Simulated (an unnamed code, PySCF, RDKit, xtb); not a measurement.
**Isomers of C4H8FNSi, a sample narrowed down**

A sample of isomers of C4H8FNSi is drawn. Aim: find which of them has the lowest free energy at 298.15 K, then its properties. The sample is small against all isomers, and the most stable one of this formula need not be in it.

The funnel: GFN2-xTB relaxations, single points with a density functional, relaxations at PBE0-D3(BJ)/def2-SVP, harmonic vibrations (at GFN2-xTB), and a last energy at a higher level. All values are calculated.

**1. Possible bonding patterns**

Isomers were taken from a list of plausible structures; this is a sample, not all of them. That gives 14 candidates, of which 1 could not be built in three dimensions.

```
label                     SMILES     spin
 c017        C[C@H](CF)[SiH2]C#N  singlet
 c115        C#C[C@H](F)[SiH2]NC  singlet
 c324        N#CCC[C@H](F)[SiH3]  singlet
 c328            FC1=C[SiH2]CNC1  singlet
 c361     N=C/C=C\[C@H](F)[SiH3]  singlet
 c490            FC1=CC[SiH2]NC1  singlet
 c667        C[SiH2][C@H](C#N)CF  singlet
 c836           C#C[Si@](C)(F)NC  singlet
 c892         C=C(F)[Si@@H]1CCN1  singlet
 c920  C=N[SiH2][C@@H]1C[C@@H]1F  singlet
 c934            C[Si@H](F)CCC#N  singlet
 c960        C[C@H](F)C[SiH2]C#N  singlet
 c968          FC1=CN([SiH3])CC1  singlet
```

Candidates are built by distance geometry, with a force field where one applies, in up to four conformers (letters a to d).

**2. Search with GFN2-xTB**

All 41 starts are relaxed the same way. One of them, c361b (taken from a list of plausible isomers, embedded by distance geometry and MMFF94), in full:

start.xyz

```xyz
15
c361b
C      1.009615    -2.140872    -1.204128
C      1.000974    -1.132939    -0.209315
C      0.532020     0.102356    -0.420134
C     -0.031486     0.731336    -1.690226
F      0.430602     2.014084    -1.785111
N      0.159735    -2.284295    -2.202551
Si    -1.901842     0.788881    -1.821413
H      0.381638    -3.085770    -2.766791
H      1.795853    -2.948032    -1.086961
H      1.452529    -1.376225     0.762328
H      0.534936     0.811554     0.349275
H      0.345654     0.213269    -2.600498
H     -2.439720     1.670831    -0.713255
H     -2.354606     1.342912    -3.162214
H     -2.548716    -0.561282    -1.660539
```

Launch:

```bash
$ xtb start.xyz --gfn 2 --opt
```

The program printed, shortened:

```text
* xtb version 6.7.1
[...]
          :  # basis functions                  42          :
[...]
          :  # electrons                        40          :
[...]
          :  Hamiltonian                  GFN2-xTB          :
[...]
          :  net charge                          0          :
          :  unpaired electrons                  0          :
[...]
   *** convergence criteria satisfied after 13 iterations ***
[...]
   *** GEOMETRY OPTIMIZATION CONVERGED AFTER 35 ITERATIONS ***
[...]
   *** convergence criteria satisfied after 3 iterations ***
[...]
         ::                     SUMMARY                     ::
         :::::::::::::::::::::::::::::::::::::::::::::::::::::
         :: total energy             -21.970912404889 Eh    ::
         :: gradient norm              0.000596122159 Eh/a0 ::
         :: HOMO-LUMO gap              2.249822345783 eV    ::
         ::.................................................::
         :: SCC energy               -22.230322234636 Eh    ::
         :: -> isotropic ES            0.030760572976 Eh    ::
         :: -> anisotropic ES          0.005489089216 Eh    ::
         :: -> anisotropic XC          0.002581848944 Eh    ::
         :: -> dispersion             -0.011673812658 Eh    ::
         :: repulsion energy           0.259409829748 Eh    ::
         :: add. restraining           0.000000000000 Eh    ::
         :: total charge              -0.000000000000 e     ::
         :::::::::::::::::::::::::::::::::::::::::::::::::::::
[...]
        20        2.0000           -0.3738441             -10.1728 (HOMO)
        21                         -0.2911647              -7.9230 (LUMO)
[...]
          | TOTAL ENERGY              -21.970912404889 Eh   |
          | GRADIENT NORM               0.000596122159 Eh/α |
          | HOMO-LUMO GAP               2.249822345783 eV   |
           -------------------------------------------------
[...]
```

**3. The minima found**

41 of the 41 relaxations converged; 1 ended on a minimum already found. 40 distinct structures remain, the lowest 22 here:

```
label  start               SMILES after     spin  energy (kcal/mol)
c968a  drawn          FC1=CN([SiH3])CC1  singlet                0.0
c934c  drawn            C[Si@H](F)CCC#N  singlet                0.0
c934b  drawn            C[Si@H](F)CCC#N  singlet                0.4
c934a  drawn            C[Si@H](F)CCC#N  singlet                0.4
c934d  drawn            C[Si@H](F)CCC#N  singlet                0.6
c490a  drawn            FC1=CC[SiH2]NC1  singlet               13.4
c836a  drawn           C#C[Si@](C)(F)NC  singlet               15.9
c836b  drawn           C#C[Si@](C)(F)NC  singlet               16.3
c836c  drawn           C#C[Si@](C)(F)NC  singlet               17.2
c328b  drawn            FC1=C[SiH2]CNC1  singlet               33.6
c328a  drawn            FC1=C[SiH2]CNC1  singlet               34.8
c324b  drawn        N#CCC[C@H](F)[SiH3]  singlet               37.3
c324a  drawn        N#CCC[C@H](F)[SiH3]  singlet               37.4
c324d  drawn        N#CCC[C@H](F)[SiH3]  singlet               37.9
c667c  drawn        C[SiH2][C@H](C#N)CF  singlet               38.7
c324c  drawn        N#CCC[C@H](F)[SiH3]  singlet               39.1
c920c  drawn  C=N[SiH2][C@@H]1C[C@@H]1F  singlet               39.2
c667a  drawn        C[SiH2][C@H](C#N)CF  singlet               39.2
c920a  drawn  C=N[SiH2][C@@H]1C[C@@H]1F  singlet               39.2
c920b  drawn  C=N[SiH2][C@@H]1C[C@@H]1F  singlet               39.5
c667b  drawn        C[SiH2][C@H](C#N)CF  singlet               39.6
c892c  drawn         C=C(F)[Si@@H]1CCN1  singlet               39.8
```

**4. Second filter: single points**

A choice of the minima (the low ones first, few conformers of a pattern, up to a cap) and the lowest that fell apart get a single point at r2SCAN-D4/def2-SVP on the tight-binding geometry, and one at HF/STO-3G for comparison. The lowest singlets are also tried as triplets at the same geometry (label ending in t). Within 30 kcal/mol but not screened, among others: c934a, c934d, c836c. The first, c968a:

input.yaml

```yaml
crystal:
  periodic: [false, false, false]
  atoms:
    - {symbol: C, position_ang: [-0.931896, 0.078436, -2.886411]}
    - {symbol: C, position_ang: [0.325703, 0.090961, -2.459569]}
    - {symbol: C, position_ang: [-0.902092, -0.733254, -0.687861]}
    - {symbol: C, position_ang: [-1.881800, -0.399150, -1.826849]}
    - {symbol: F, position_ang: [-1.376076, 0.455139, -4.102812]}
    - {symbol: N, position_ang: [0.428161, -0.339080, -1.150184]}
    - {symbol: Si, position_ang: [1.870817, -0.619485, -0.249672]}
    - {symbol: H, position_ang: [1.207142, 0.390415, -2.992065]}
    - {symbol: H, position_ang: [1.592184, -0.180532, 1.119574]}
    - {symbol: H, position_ang: [2.233062, -2.045028, -0.235219]}
    - {symbol: H, position_ang: [2.899931, 0.176264, -0.908427]}
    - {symbol: H, position_ang: [-1.140220, -0.192938, 0.231765]}
    - {symbol: H, position_ang: [-0.909108, -1.803143, -0.457548]}
    - {symbol: H, position_ang: [-2.453215, -1.269295, -2.155784]}
    - {symbol: H, position_ang: [-2.592203, 0.383925, -1.550623]}
basis:
  gaussian: {orbitals: def2-SVP}
hamiltonian: {xc: r2scan, dispersion: d4}
scf: {lower_state_search: "off"}
```

Launch:

```bash
$ dft run input.yaml --threads 4 --pin off --max-ram 7830MiB --events-out events.jsonl --progress --plain --runs-dir runs
```

The program printed, shortened:

```text
Warning: RAYON_NUM_THREADS=4 ignored (pool sized by the plan → 4); use --threads N
Functional definition: r2SCAN
  name "r2SCAN"
[...]
1612 factors; their error is unknown
[...]
mean field -16347.94469160 eV, -600.7758863813 hartree, gradient 5.2e-6 eV, S^2 0.000000; 0 other end points of the search recorded, 0 dependent functions left out
reference -16347.94470250 eV, -600.7758867820 hartree; 31, 31 occupied and 111, 111 virtual orbitals, 1612 factors
Total energy: -16348.04201487 eV, -600.7794629457 hartree
Checks for a lower state left out: stability, starts, cluster_reference, orbital_swaps, neighbouring_geometries, increment
```

It took 1.9 s on 4 threads of Arm Neoverse V1, shared host; peak memory 0.19 GiB.

Relative energies in kcal/mol, each column from its lowest structure that stays in one piece:

```
 label             SMILES     spin  GFN2-xTB  HF/STO-3G  r2SCAN-D4/def2-SVP
 c934c    C[Si@H](F)CCC#N  singlet       0.0        0.3                 0.0
 c934b    C[Si@H](F)CCC#N  singlet       0.4        0.0                 0.3
 c836a   C#C[Si@](C)(F)NC  singlet      15.9       29.6                12.8
 c836b   C#C[Si@](C)(F)NC  singlet      16.3       31.2                14.5
 c490a    FC1=CC[SiH2]NC1  singlet      13.4       20.2                39.7
 c968a  FC1=CN([SiH3])CC1  singlet       0.0       26.1                52.5
c836at   C#C[Si@](C)(F)NC  triplet         –          –               128.1
c934ct    C[Si@H](F)CCC#N  triplet         –          –               152.0
```

Measured from c934c, GFN2-xTB misplaces c968a by 53 kcal/mol against r2SCAN-D4/def2-SVP, so minima dropped on its energies alone could hide the lowest isomer.

**5. Refinement at PBE0-D3(BJ)/def2-SVP**

3 candidates are relaxed at PBE0-D3(BJ)/def2-SVP (chosen among the lowest in one piece, one conformer a pattern). The first, c934c:

input.yaml

```yaml
crystal:
  periodic: [false, false, false]
  atoms:
    - {symbol: C, position_ang: [0.501209, 0.737788, -2.678249]}
    - {symbol: C, position_ang: [2.255447, 1.037599, -0.057424]}
    - {symbol: C, position_ang: [1.298788, 1.593458, 1.006141]}
    - {symbol: C, position_ang: [-0.057368, 1.180921, 0.759796]}
    - {symbol: F, position_ang: [3.271642, 1.378440, -2.642430]}
    - {symbol: N, position_ang: [-1.128823, 0.840732, 0.549966]}
    - {symbol: Si, position_ang: [1.902974, 1.668236, -1.822551]}
    - {symbol: H, position_ang: [-0.430012, 0.818229, -2.126032]}
    - {symbol: H, position_ang: [0.330256, 1.126394, -3.677731]}
    - {symbol: H, position_ang: [0.735880, -0.319675, -2.774970]}
    - {symbol: H, position_ang: [1.783991, 3.122643, -1.849952]}
    - {symbol: H, position_ang: [3.271977, 1.315826, 0.227098]}
    - {symbol: H, position_ang: [2.213796, -0.053299, -0.030024]}
    - {symbol: H, position_ang: [1.582575, 1.237912, 2.002372]}
    - {symbol: H, position_ang: [1.327443, 2.686884, 1.010101]}
basis:
  gaussian: {orbitals: def2-SVP}
scf: {lower_state_search: "off"}
hamiltonian: {xc: pbe0, dispersion: d3bj}
relax: {f_tol: 0.006}
```

Launch:

```bash
$ dft run input.yaml --threads 4 --pin off --max-ram 7830MiB --events-out events.jsonl --progress --plain --runs-dir runs
```

The program printed, shortened:

```text
Warning: RAYON_NUM_THREADS=4 ignored (pool sized by the plan → 4); use --threads N
[...]
Functional definition: PBE0
  name "PBE0"
[...]
1563 factors; integrals over basis functions are off by at most 6.7e-4 eV
[...]
mean field -16342.81870347 eV, -600.5875097923 hartree, gradient 4.6e-6 eV, S^2 0.000000; 0 other end points of the search recorded, 0 dependent functions left out
[...]
Atom 11 at     3.275261     1.336534     0.168260 Å, force     0.000794    -0.001297     0.000108 eV/Å
Atom 12 at     2.235768    -0.067242    -0.077679 Å, force    -0.000138     0.001403     0.000568 eV/Å
Atom 13 at     1.591987     1.189424     2.002512 Å, force    -0.000171     0.000195    -0.000891 eV/Å
Atom 14 at     1.369655     2.671430     1.071593 Å, force    -0.001002    -0.001408    -0.000265 eV/Å
Dipole moment:     0.401833     0.075644     0.255460 e Å
Checks for a lower state left out: stability, starts, cluster_reference, orbital_swaps, neighbouring_geometries, increment
```

Run time: 22 s. Hardware: 4 threads of Arm Neoverse V1, shared host; peak memory 0.37 GiB.

Energy change by step (eV): 0.0000, -0.0914, -0.0993, -0.1002, -0.1005, -0.1008, -0.1009, -0.1010, -0.1010, -0.1010.

After the run. Bond lengths: C2–C3 1.534 Å, C3–C4 1.460 Å, C4–N6 1.158 Å, C1–Si7 1.856 Å, C2–Si7 1.886 Å, F5–Si7 1.634 Å, C1–H8 1.101 Å, C1–H9 1.101 Å, C1–H10 1.101 Å, Si7–H11 1.494 Å, C2–H12 1.103 Å, C2–H13 1.103 Å, C3–H14 1.102 Å, C3–H15 1.103 Å. Some angles: C2–C3–C4 113.3°, C3–C2–Si7 115.8°, C3–C4–N6 177.8°, C1–Si7–C2 113.6°, C1–Si7–F5 108.8°, C2–Si7–F5 105.5°, C2–C3–H14 111.1°, C2–C3–H15 110.7°, C4–C3–H14 107.8°, C4–C3–H15 107.5°.

**6. Ranking at PBE0-D3(BJ)/def2-SVP**

```
label     spin  r2SCAN-D4/def2-SVP (kcal/mol)  PBE0-D3(BJ)/def2-SVP, relaxed (kcal/mol)  time
c934c  singlet                            0.0                                       0.0  22 s
c836a  singlet                           12.8                                      13.6  49 s
c490a  singlet                           39.7                                      33.8  50 s
```

c934c: Bond lengths: C2–C3 1.534 Å, C3–C4 1.460 Å, C4–N6 1.158 Å, C1–Si7 1.856 Å, C2–Si7 1.886 Å, F5–Si7 1.634 Å, C1–H8 1.101 Å, C1–H9 1.101 Å, C1–H10 1.101 Å, Si7–H11 1.494 Å, C2–H12 1.103 Å, C2–H13 1.103 Å, C3–H14 1.102 Å, C3–H15 1.103 Å. Some angles: C2–C3–C4 113.3°, C3–C2–Si7 115.8°, C3–C4–N6 177.8°, C1–Si7–C2 113.6°, C1–Si7–F5 108.8°, C2–Si7–F5 105.5°, C2–C3–H14 111.1°, C2–C3–H15 110.7°, C4–C3–H14 107.8°, C4–C3–H15 107.5°.

c836a: Bond lengths: C1–C2 1.217 Å, C4–N6 1.444 Å, C2–Si7 1.835 Å, C3–Si7 1.854 Å, F5–Si7 1.635 Å, N6–Si7 1.706 Å, C1–H8 1.076 Å, C3–H9 1.100 Å, C3–H10 1.101 Å, C3–H11 1.100 Å, N6–H12 1.014 Å, C4–H13 1.105 Å, C4–H14 1.100 Å, C4–H15 1.103 Å. Some angles: C1–C2–Si7 178.5°, C4–N6–Si7 126.6°, C2–Si7–C3 113.0°, C2–Si7–F5 104.8°, C2–Si7–N6 108.3°, C3–Si7–F5 107.0°, C3–Si7–N6 110.9°, F5–Si7–N6 112.7°, C2–C1–H8 179.9°, C4–N6–H12 114.3°.

c490a: Bond lengths: C1–C2 1.335 Å, C2–C3 1.502 Å, C1–C4 1.495 Å, C1–F5 1.342 Å, C4–N6 1.440 Å, C3–Si7 1.880 Å, N6–Si7 1.734 Å, C2–H8 1.096 Å, C3–H9 1.105 Å, C3–H10 1.102 Å, Si7–H11 1.494 Å, Si7–H12 1.503 Å, N6–H13 1.012 Å, C4–H14 1.108 Å, C4–H15 1.111 Å. Some angles: C1–C2–C3 125.8°, C2–C1–C4 130.4°, C2–C1–F5 119.4°, C4–C1–F5 110.2°, C2–C3–Si7 109.8°, C1–C4–N6 113.8°, C4–N6–Si7 123.3°, C3–Si7–N6 103.1°, C1–C2–H8 115.5°, C3–C2–H8 118.7°.

**7. Are they minima? Harmonic frequencies**

The lowest few in one piece go on as finalists. In this search the thermal terms come from GFN2-xTB at its own nearest minimum. The first, c934c:

start.xyz

```xyz
15
c934c
C      0.533716     0.721513    -2.683243
C      2.243976     1.035549    -0.079938
C      1.305707     1.572010     1.009044
C     -0.094587     1.226278     0.784862
F      3.290863     1.404377    -2.658039
N     -1.195797     0.945444     0.564777
Si     1.901385     1.643228    -1.832151
H     -0.412225     0.838280    -2.131388
H      0.388145     1.091939    -3.709344
H      0.767634    -0.353337    -2.734641
H      1.658287     3.116663    -1.798513
H      3.275261     1.336534     0.168260
H      2.235768    -0.067242    -0.077679
H      1.591987     1.189424     2.002512
H      1.369655     2.671430     1.071593
```

Launch:

```bash
$ xtb start.xyz --gfn 2 --ohess tight
```

The program printed, shortened:

```text
[...]
         ::                     SUMMARY                     ::
         :::::::::::::::::::::::::::::::::::::::::::::::::::::
         :: total energy             -22.044060260881 Eh    ::
         :: gradient norm              0.000281660006 Eh/a0 ::
         :: HOMO-LUMO gap              5.493448821703 eV    ::
         ::.................................................::
         :: SCC energy               -22.346684476519 Eh    ::
         :: -> isotropic ES            0.038579923782 Eh    ::
         :: -> anisotropic ES          0.002985841736 Eh    ::
         :: -> anisotropic XC          0.020757117359 Eh    ::
         :: -> dispersion             -0.009962187078 Eh    ::
         :: repulsion energy           0.302624215638 Eh    ::
         :: add. restraining           0.000000000000 Eh    ::
         :: total charge              -0.000000000000 e     ::
         :::::::::::::::::::::::::::::::::::::::::::::::::::::
[...]
          | TOTAL ENERGY              -22.044060260888 Eh   |
          | TOTAL ENTHALPY            -21.922308847586 Eh   |
          | TOTAL FREE ENERGY         -21.967521546651 Eh   |
          | GRADIENT NORM               0.000281412434 Eh/α |
[...]
```

**8. Zero-point energy and free-energy terms**

As xtb prints them, at 298.15 K, with its own treatment of low modes:

```
label            SMILES     spin  lowest mode (cm⁻¹)  zero-point (kcal/mol)  G − E (kcal/mol)
c934c   C[Si@H](F)CCC#N  singlet                  34                   69.8              48.0
c836a  C#C[Si@](C)(F)NC  singlet                  48                   70.0              47.3
c490a   FC1=CC[SiH2]NC1  singlet                  60                   69.8              49.7
```

**9. Energies at the top level**

Each finalist gets a single point at CCSD(T)/def2-SVP + MP2/def2-TZVPP - MP2/def2-SVP.

c934c, CCSD(T)/def2-SVP:

input.yaml

```yaml
crystal:
  periodic: [false, false, false]
  atoms:
    - symbol: C
      position_ang: [0.533716, 0.721513, -2.683243]
    - symbol: C
      position_ang: [2.243976, 1.035549, -0.079938]
    - symbol: C
      position_ang: [1.305707, 1.572010, 1.009044]
    - symbol: C
      position_ang: [-0.094587, 1.226278, 0.784862]
    - symbol: F
      position_ang: [3.290863, 1.404377, -2.658039]
    - symbol: "N"
      position_ang: [-1.195797, 0.945444, 0.564777]
    - symbol: Si
      position_ang: [1.901385, 1.643228, -1.832151]
    - symbol: H
      position_ang: [-0.412225, 0.838280, -2.131388]
    - symbol: H
      position_ang: [0.388145, 1.091939, -3.709344]
    - symbol: H
      position_ang: [0.767634, -0.353337, -2.734641]
    - symbol: H
      position_ang: [1.658287, 3.116663, -1.798513]
    - symbol: H
      position_ang: [3.275261, 1.336534, 0.168260]
    - symbol: H
      position_ang: [2.235768, -0.067242, -0.077679]
    - symbol: H
      position_ang: [1.591987, 1.189424, 2.002512]
    - symbol: H
      position_ang: [1.369655, 2.671430, 1.071593]
basis:
  gaussian: {orbitals: def2-SVP}
total_charge: 0
magnetization: {spin_polarized: false}
correlation: {method: ccsd_t, frozen_orbitals: {"N": 1, C: 1, H: 0, Si: 5, F: 1}}
```

Launch:

```bash
$ dft run input.yaml --threads 4 --pin off --max-ram 7830MiB --events-out events.jsonl --progress --plain --runs-dir runs
```

The program printed, shortened:

```text
Warning: RAYON_NUM_THREADS=4 ignored (pool sized by the plan → 4); use --threads N
Functional definition: HF
  name "HF"
[...]
1438 factors; integrals over basis functions are off by at most 1.2e-3 eV
[...]
mean field -16291.31957240 eV, -598.6949516326 hartree, gradient 2.6e-6 eV, S^2 0.000000; 0 other end points of the search recorded, 0 dependent functions left out
11 core orbitals not correlated: weight in the atoms' cores, before any rotation towards them, 1.000 or more for the frozen orbitals, at most 0.000 for the correlated occupied ones
reference -16291.31957240 eV, -598.6949516326 hartree; 20, 20 occupied and 111, 111 virtual orbitals, 1438 factors
second order -26.84016957 eV of doubles, -0.00000000 eV of singles
cycle   1  -27.47922948 eV  change   -6.4e-1 eV  update   1.2e-1
[...]
cycle   9  -28.40386138 eV  change   -1.3e-5 eV  update   1.5e-5
perturbative correction -0.88125013 eV, -0.0323853450 hartree
Total energy: -16320.60468392 eV, -599.7711596307 hartree
```

It took 24 s on 4 threads of Arm Neoverse V1, shared host; peak memory 1.2 GiB.

**10. c934c at MP2/def2-TZVPP**

input.yaml

```yaml
crystal:
  periodic: [false, false, false]
  atoms:
    - {symbol: C, position_ang: [0.533716, 0.721513, -2.683243]}
    - {symbol: C, position_ang: [2.243976, 1.035549, -0.079938]}
    - {symbol: C, position_ang: [1.305707, 1.572010, 1.009044]}
    - {symbol: C, position_ang: [-0.094587, 1.226278, 0.784862]}
    - {symbol: F, position_ang: [3.290863, 1.404377, -2.658039]}
    - {symbol: "N", position_ang: [-1.195797, 0.945444, 0.564777]}
    - {symbol: Si, position_ang: [1.901385, 1.643228, -1.832151]}
    - {symbol: H, position_ang: [-0.412225, 0.838280, -2.131388]}
    - {symbol: H, position_ang: [0.388145, 1.091939, -3.709344]}
    - {symbol: H, position_ang: [0.767634, -0.353337, -2.734641]}
    - {symbol: H, position_ang: [1.658287, 3.116663, -1.798513]}
    - {symbol: H, position_ang: [3.275261, 1.336534, 0.168260]}
    - {symbol: H, position_ang: [2.235768, -0.067242, -0.077679]}
    - {symbol: H, position_ang: [1.591987, 1.189424, 2.002512]}
    - {symbol: H, position_ang: [1.369655, 2.671430, 1.071593]}
basis:
  gaussian: {orbitals: def2-TZVPP}
correlation: {method: mp2, frozen_orbitals: {"N": 1, C: 1, H: 0, Si: 5, F: 1}}
```

Launch:

```bash
$ dft run input.yaml --threads 4 --pin off --max-ram 7830MiB --events-out events.jsonl --progress --plain --runs-dir runs
```

The program printed, shortened:

```text
Warning: RAYON_NUM_THREADS=4 ignored (pool sized by the plan → 4); use --threads N
[... 2 set-up lines as earlier in the session ...]
[...]
2012 factors; integrals over basis functions are off by at most 1.2e-3 eV
[...]
mean field -16304.21255191 eV, -599.1687598904 hartree, gradient 1.5e-6 eV, S^2 0.000000; 0 other end points of the search recorded, 0 dependent functions left out
11 core orbitals not correlated: weight in the atoms' cores, before any rotation towards them, 1.000 or more for the frozen orbitals, at most 0.000 for the correlated occupied ones
reference -16304.21255191 eV, -599.1687598904 hartree; 20, 20 occupied and 309, 309 virtual orbitals, 2012 factors
second order -33.43043750 eV of doubles, -0.00000000 eV of singles
Total energy: -16337.64298941 eV, -600.3973058086 hartree
```

It took 8.1 s on 4 threads of Arm Neoverse V1, shared host; peak memory 1.2 GiB.

[end of part 1 of 2]
